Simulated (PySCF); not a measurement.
# UCISD/STO-3G run of CaBr (SMILES [Ca][Br])

What is the vertical doublet–quartet gap of CaBr at UCISD/STO-3G? Input form: a Python script.

The calculation is run with PySCF 2.14.0.

4 further runs of the same task are left out: 4 set aside as unsound or not needed.

**1. Starting point**

The species is CaBr (2 atoms), meant as a doublet with charge 0. SMILES: `[Ca][Br]`. Geometry: a GFN2-xTB relaxation, a rough one for these elements and not checked as a minimum.

Bond lengths: Ca1–Br2 2.633 Å.

**2. The energy at UCISD/STO-3G**

Contents of calc.py:

```python
from pyscf import gto, ci

mol = gto.M(
    atom='''
Ca   0.000000   0.000000   0.000000
Br   0.000000   0.000000   2.632710
''',
    basis='sto-3g',
    max_memory=1860,
    verbose=3,
    spin=1,
    charge=0,
)

myscf = mol.UHF()
myscf.conv_tol = 1e-10
myscf.kernel()
if not myscf.converged:
    myscf = myscf.newton().run(myscf.mo_coeff, myscf.mo_occ)

cisd = ci.CISD(myscf, frozen=14)
cisd.kernel()
etot = cisd.e_tot
print('Final energy', etot)
```

Command:

```sh
$ OMP_NUM_THREADS=1 python calc.py
```

Output:

```text
converged SCF energy = -3214.6974512528  <S^2> = 0.75359756  2S+1 = 2.0035943
E(UCISD) = -3214.715472956428  E_corr = -0.01802170363039942
Final energy -3214.7154729564277
```

Run time: 0.66 s. Hardware: 1 thread of Arm Neoverse V2, shared host; peak memory 0.12 GiB.

**3. The quartet**

Contents of run.py:

```python
from pyscf import gto, scf, ci

system = gto.Mole()
system.atom = 'Ca 0.000000 0.000000 0.000000; Br 0.000000 0.000000 2.632710'
system.verbose = 3
system.spin = 3
system.basis = 'sto-3g'
system.max_memory = 1860
system.build()

mf = scf.UHF(system)
mf.conv_tol = 1e-10
mf.kernel()
if not mf.converged:
    mf = mf.newton().run(mf.mo_coeff, mf.mo_occ)

cisd = ci.CISD(mf, frozen=14)
cisd.kernel()
etot = cisd.e_tot
print(f'total energy: {etot:.8f} hartree')
```

Command:

```sh
$ OMP_NUM_THREADS=1 python run.py
```

Output:

```text
WARN: HOMO 0.0738775131421641 >= LUMO -0.626708618145174

converged SCF energy = -3214.51837195111  <S^2> = 3.7505589  2S+1 = 4.0002795
E(UCISD) = -3214.524415823594  E_corr = -0.006043872479841414
total energy: -3214.52441582 hartree
```

Wall time 0.76 s (1 thread of Arm Neoverse V2, shared host); peak memory 0.11 GiB.

**4. Outcome**

Level: UCISD/STO-3G, 14 core orbitals frozen.

```
                                                           quantity           value
                                              doublet: total energy  -3214.71547 Eh
                      doublet: dipole moment (Hartree–Fock density)          4.29 D
doublet: HOMO energy (Hartree–Fock orbitals) (highest over α and β)        -4.83 eV
 doublet: LUMO energy (Hartree–Fock orbitals) (lowest over α and β)         2.91 eV
              doublet: correlation energy (14 core orbitals frozen)       -18.0 mEh
                         doublet: ⟨S²⟩ of the reference determinant           0.754
                                              quartet: total energy  -3214.52442 Eh
                      quartet: dipole moment (Hartree–Fock density)          3.38 D
quartet: HOMO energy (Hartree–Fock orbitals) (highest over α and β)        -0.93 eV
 quartet: LUMO energy (Hartree–Fock orbitals) (lowest over α and β)         0.46 eV
              quartet: correlation energy (14 core orbitals frozen)        -6.0 mEh
                         quartet: ⟨S²⟩ of the reference determinant           3.751
                   vertical energy of the quartet above the doublet        5.199 eV
```

What this shows: At this shape the quartet lies 5.20 eV (120 kcal/mol) above the doublet. In a minimal basis such a difference can be off by several eV, whatever the method.
